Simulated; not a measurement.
# Na2Au3: a short molecular-dynamics run

A trajectory of Na2Au3, a defect cell with 5 atoms that was not relaxed first: 40 steps of 3 fs at constant energy, with velocities drawn for 600 K.

Method: DFT PBE, plane waves, PAW, scalar-relativistic, no spin polarisation.

**1. The structure to begin with**

The cell holds 5 atoms (Au3Na2): a = 5.614 Å, b = 5.614 Å, c = 5.613 Å, α = 60.00°, β = 60.00°, γ = 60.00°.

Structure file:

```
Na Au
1.0
    -0.00002    3.96931    3.96956
     3.96953    0.00003    3.96951
     3.96936    3.96909    0.00020
Na Au
2 3
Direct
  0.99549 0.96714 0.01542
  0.25723 0.19326 0.28532
  0.63931 0.65168 0.59842
  0.07983 0.64130 0.64528
  0.64927 0.14439 0.60335
```

**2. The run**

input.yaml

```yaml
crystal:
  lattice:
    - [-2.4e-05, 3.96931, 3.969561]
    - [3.969528, 2.9e-05, 3.969507]
    - [3.969361, 3.969089, 0.000196]
  atoms:
    - { symbol: Na, position: [0.995494, 0.967144, 0.015418] }
    - { symbol: Na, position: [0.257228, 0.193256, 0.285323] }
    - { symbol: Au, position: [0.63931, 0.651676, 0.598422] }
    - { symbol: Au, position: [0.079831, 0.641296, 0.645277] }
    - { symbol: Au, position: [0.649267, 0.144393, 0.603354] }
kpoints:
  mp_grid: { grid: [3, 3, 3] }
magnetization:
  spin_polarized: false
scf:
  occupations: { method: cold, width: 0.15 }
hamiltonian:
  pseudopotentials: { kind: paw }
  xc: pbe
basis:
  ecutwfc: 420
md:
  timestep: 3.0
  n_steps: 40
  ensemble: nve
  temperature: 600.0
  initial_velocities: maxwell_boltzmann
  seed: 602049
```

On the command line:

```console
$ dft run input.yaml --threads 2 --pin off --max-ram 2560MiB --backend cpu --events-out ev --progress --plain --runs-dir out
```

The program printed, shortened:

```text
Warning: md: disabling space-group detection — thermal motion breaks the input geometry's symmetry, so no spatial operation reduces the k-mesh or symmetrises the density; time reversal is kept, so that k and −k are solved as one point where they differ and the mesh holds both, and exact [...]
Warning: RAYON_NUM_THREADS=2 ignored (pool sized by the plan → 2); use --threads N
[...]
Pseudopotentials: kind: paw
Pseudopotential: Na, paw, valence charge 9, recommended cutoff 420 eV (normal), Na.paw
Pseudopotential: Au, paw, valence charge 19, recommended cutoff 420 eV (normal), Au.paw
Functional definition: PBE
[...]
Crystal: 5 atoms, lattice volume = 125.081 Å³
Basis set: ecut = 420 eV, 2421 PW (Γ), exchange–correlation on 80×80×80 points (8 copies of the dense FFT grid, shifted against one another)
Bands: 45, of which v1, the nominal top of the filled ones, is band 38 counted from 1 (37 counted from 0)
Symmetry: 1 space group operations
k-points: 14 of 27 (time reversal used)
[...]
SCF iter   1: F=—  HF=-42422.204467 eV  |F-HF|=—  |Δ(HF+E_count)|=         —  Δρ=3.65e-3  dr2=4.09e-2  ethr=1.77e-3  ⟨swp⟩=7.3  Hψ=2292  notcnv=0
[...]
md step     0: t =     0.00 fs  T =   600.0 K  F+E_penalty+E_count = -42422.19372722 eV  E_kin = 0.310224 eV  conserved = -42421.88350322 eV  (10 SCF iters)
[...]
md step    10: t =    30.00 fs  T =   828.3 K  F+E_penalty+E_count = -42422.31190655 eV  E_kin = 0.428279 eV  conserved = -42421.88362742 eV  (8 SCF iters)
[...]
md step    20: t =    60.00 fs  T =   741.7 K  F+E_penalty+E_count = -42422.26715777 eV  E_kin = 0.383493 eV  conserved = -42421.88366474 eV  (9 SCF iters)
[...]
md step    30: t =    90.00 fs  T =   431.0 K  F+E_penalty+E_count = -42422.10613560 eV  E_kin = 0.222860 eV  conserved = -42421.88327517 eV  (8 SCF iters)
[...]
md step    39: t =   117.00 fs  T =   631.8 K  F+E_penalty+E_count = -42422.21019181 eV  E_kin = 0.326649 eV  conserved = -42421.88354263 eV  (4 SCF iters)
[...]
md step    40: t =   120.00 fs  T =   671.0 K  F+E_penalty+E_count = -42422.23052805 eV  E_kin = 0.346940 eV  conserved = -42421.88358845 eV  (8 SCF iters)
SCF converged after 8 iterations
Stability not checked: this state was not tested for a lower state beside it, because cold or Methfessel-Paxton smearing, or corrected tetrahedra, fill the levels in a way that the test cannot read (fill_not_monotonic; see scf.lower_state_search)
Free energy (F): -42422.230528 eV
[...]
E sigma→0 (E₀):  -42422.227987 eV
Entropy (-TS):   -0.007624 eV (-1.525 meV/atom)
Fermi energy:    9.358910 eV
[...]
--- Forces (eV/Å), atoms counted from 1 ---
  atom   1  Na     0.14842628    -0.24254896    -0.05649929
  atom   2  Na    -0.01499548     0.29803677    -0.33847170
  atom   3  Au    -0.24803993     0.83521722     0.98069512
  atom   4  Au     0.32107188    -1.49347192    -0.64738291
  atom   5  Au    -0.20642289     0.60281652     0.06162009
[...]
--- MD trajectory: 40 steps, t = 0.0 → 120.0 fs ---
  final state: T = 671.0 K   F+E_penalty+E_count = -42422.23052805 eV   E_kin = 0.346940 eV
  conserved energy: peak-to-peak 4.180e-4 eV (8.361e-5 eV/atom) over 120.0 fs
```

It took 3.6 min on 2 threads of an Arm CPU, shared host; peak memory 0.41 GiB.

**3. The trajectory**

The trajectory, every 2 steps (energies from step 0); msd is the mean square displacement from the start, the centre of mass held:

```tsv
time (fs)	T (K)	potential energy change (meV/atom)	total energy change (meV/atom)	msd Na (Å²)	msd Au (Å²)
0.0	600	0.0	0.00	0.000	0.000
6.0	658	-6.0	-0.01	0.002	0.000
12.0	714	-11.8	-0.02	0.008	0.001
18.0	763	-16.9	-0.02	0.017	0.002
24.0	801	-20.9	-0.02	0.029	0.004
30.0	828	-23.6	-0.02	0.042	0.007
36.0	843	-25.1	-0.03	0.055	0.011
42.0	843	-25.1	-0.03	0.069	0.016
48.0	827	-23.5	-0.03	0.083	0.021
54.0	794	-20.1	-0.04	0.097	0.027
60.0	742	-14.7	-0.03	0.112	0.033
66.0	674	-7.7	-0.02	0.128	0.039
72.0	599	0.1	-0.01	0.145	0.045
78.0	525	7.8	0.01	0.165	0.050
84.0	465	14.0	0.03	0.186	0.054
90.0	431	17.5	0.05	0.208	0.057
96.0	429	17.7	0.05	0.232	0.058
102.0	460	14.6	0.04	0.257	0.058
108.0	517	8.6	0.02	0.282	0.056
114.0	592	0.8	0.00	0.307	0.054
120.0	671	-7.4	-0.02	0.331	0.051
```

time (fs), T (K) and a bar:
```
      0.0        600 #############
      6.0        658 #################
      9.0        686 ###################
     15.0        740 #######################
     21.0        784 ##########################
     27.0        816 ############################
     30.0        828 #############################
     36.0        843 ##############################
     42.0        843 ##############################
     48.0        827 #############################
     51.0        813 ############################
     57.0        770 #########################
     63.0        710 ####################
     69.0        637 ###############
     72.0        599 ############
     78.0        525 #######
     84.0        465 ###
     90.0        431 
     93.0        426 
     99.0        440 #
    105.0        486 ####
    111.0        553 #########
    114.0        592 ############
    120.0        671 ##################
```

**4. Positions and forces**

Extended XYZ, with forces in eV/Å:

```xyz
5
Lattice="0.000 3.969 3.970 3.970 0.000 3.970 3.969 3.969 0.000" Properties=species:S:1:pos:R:3:forces:R:3 pbc="T T T" time_fs=15.0 T=740 dE=-0.0723
Na    3.901    4.104    7.867   -0.005   -0.069    0.076
Na    1.914    2.127    1.689   -0.006   -0.216    0.573
Au    4.970    4.879    5.093   -0.110   -0.215   -0.797
Au    5.116    2.914    2.887   -0.786    1.321    0.403
Au    2.950    4.963    3.161    0.907   -0.822   -0.256
5
Lattice="0.000 3.969 3.970 3.970 0.000 3.970 3.969 3.969 0.000" Properties=species:S:1:pos:R:3:forces:R:3 pbc="T T T" time_fs=30.0 T=828 dE=-0.1182
Na    3.902    4.188    7.950   -0.004   -0.135   -0.047
Na    1.928    2.080    1.642    0.005   -0.120    0.738
Au    4.976    4.842    5.053   -0.041    0.232   -0.198
Au    5.117    2.964    2.915   -0.602    0.647   -0.039
Au    2.941    4.945    3.168    0.642   -0.624   -0.454
5
Lattice="0.000 3.969 3.970 3.970 0.000 3.970 3.969 3.969 0.000" Properties=species:S:1:pos:R:3:forces:R:3 pbc="T T T" time_fs=45.0 T=837 dE=-0.1228
Na    3.902    4.260    8.029   -0.001   -0.190   -0.142
Na    1.942    2.022    1.664    0.036   -0.006    0.715
Au    4.982    4.808    5.011    0.037    0.615    0.407
Au    5.111    3.021    2.944   -0.340   -0.088   -0.403
Au    2.939    4.920    3.170    0.268   -0.330   -0.578
5
Lattice="0.000 3.969 3.970 3.970 0.000 3.970 3.969 3.969 0.000" Properties=species:S:1:pos:R:3:forces:R:3 pbc="T T T" time_fs=60.0 T=742 dE=-0.0734
Na    3.902    4.314    8.095    0.025   -0.227   -0.198
Na    1.960    1.963    1.753    0.074    0.107    0.522
Au    4.989    4.781    4.973    0.089    0.999    1.042
Au    5.101    3.078    2.967   -0.065   -0.869   -0.788
Au    2.940    4.891    3.166   -0.123   -0.009   -0.579
5
Lattice="0.000 3.969 3.970 3.970 0.000 3.970 3.969 3.969 0.000" Properties=species:S:1:pos:R:3:forces:R:3 pbc="T T T" time_fs=75.0 T=561 dE=0.0203
Na    3.905    4.346    8.142    0.078   -0.244   -0.209
Na    1.985    1.915    1.890    0.096    0.214    0.256
Au    4.996    4.765    4.947    0.089    1.348    1.616
Au    5.091    3.124    2.983    0.172   -1.593   -1.180
Au    2.940    4.862    3.156   -0.436    0.275   -0.483
5
Lattice="0.000 3.969 3.970 3.970 0.000 3.970 3.969 3.969 0.000" Properties=species:S:1:pos:R:3:forces:R:3 pbc="T T T" time_fs=90.0 T=431 dE=0.0876
Na    3.915    4.356    8.170    0.138   -0.251   -0.178
Na    2.019    1.886    2.051    0.090    0.310   -0.003
Au    5.004    4.763    4.938    0.028    1.483    1.868
Au    5.082    3.154    2.985    0.324   -2.018   -1.355
Au    2.935    4.837    3.140   -0.580    0.476   -0.333
5
Lattice="0.000 3.969 3.970 3.970 0.000 3.970 3.969 3.969 0.000" Properties=species:S:1:pos:R:3:forces:R:3 pbc="T T T" time_fs=105.0 T=486 dE=0.0593
Na    3.938    4.342    8.182    0.170   -0.253   -0.118
Na    2.061    1.887    2.212    0.051    0.355   -0.208
Au    5.013    4.778    4.950   -0.090    1.273    1.611
Au    5.077    3.162    2.973    0.367   -1.954   -1.136
Au    2.924    4.816    3.121   -0.498    0.579   -0.148
5
Lattice="0.000 3.969 3.970 3.970 0.000 3.970 3.969 3.969 0.000" Properties=species:S:1:pos:R:3:forces:R:3 pbc="T T T" time_fs=120.0 T=671 dE=-0.0368
Na    3.976    4.304    8.182    0.148   -0.243   -0.056
Na    2.107    1.920    2.354   -0.015    0.298   -0.338
Au    5.020    4.806    4.978   -0.248    0.835    0.981
Au    5.076    3.148    2.948    0.321   -1.493   -0.647
Au    2.908    4.802    3.100   -0.206    0.603    0.062
```

**5. Results**

| quantity | value |
| --- | --- |
| length | 40 steps of 3 fs |
| temperature, first and last step | 600 and 671 K |
| temperature, second half | mean 547 K, from 426 to 742 K |
| potential energy, second half | +5 meV/atom from the start |
| largest change of the total energy | 0.05 meV/atom |
| mean square displacement, second half | Na 0.214, Au 0.051 Å² |

The temperature starts at 600 K and averages 547 K in the second half, where it ranges from 426 to 742 K. The total energy strays from its start by at most 0.05 meV/atom, under 0.1 % of the mean kinetic energy, which is good for a step of 3 fs. No atom gets farther than 0.65 Å from its start, with the drift of the whole removed, against a typical spacing of 2.6 Å. Averages from a run of 120 fs with 5 atoms are rough. The k-mesh is coarse.
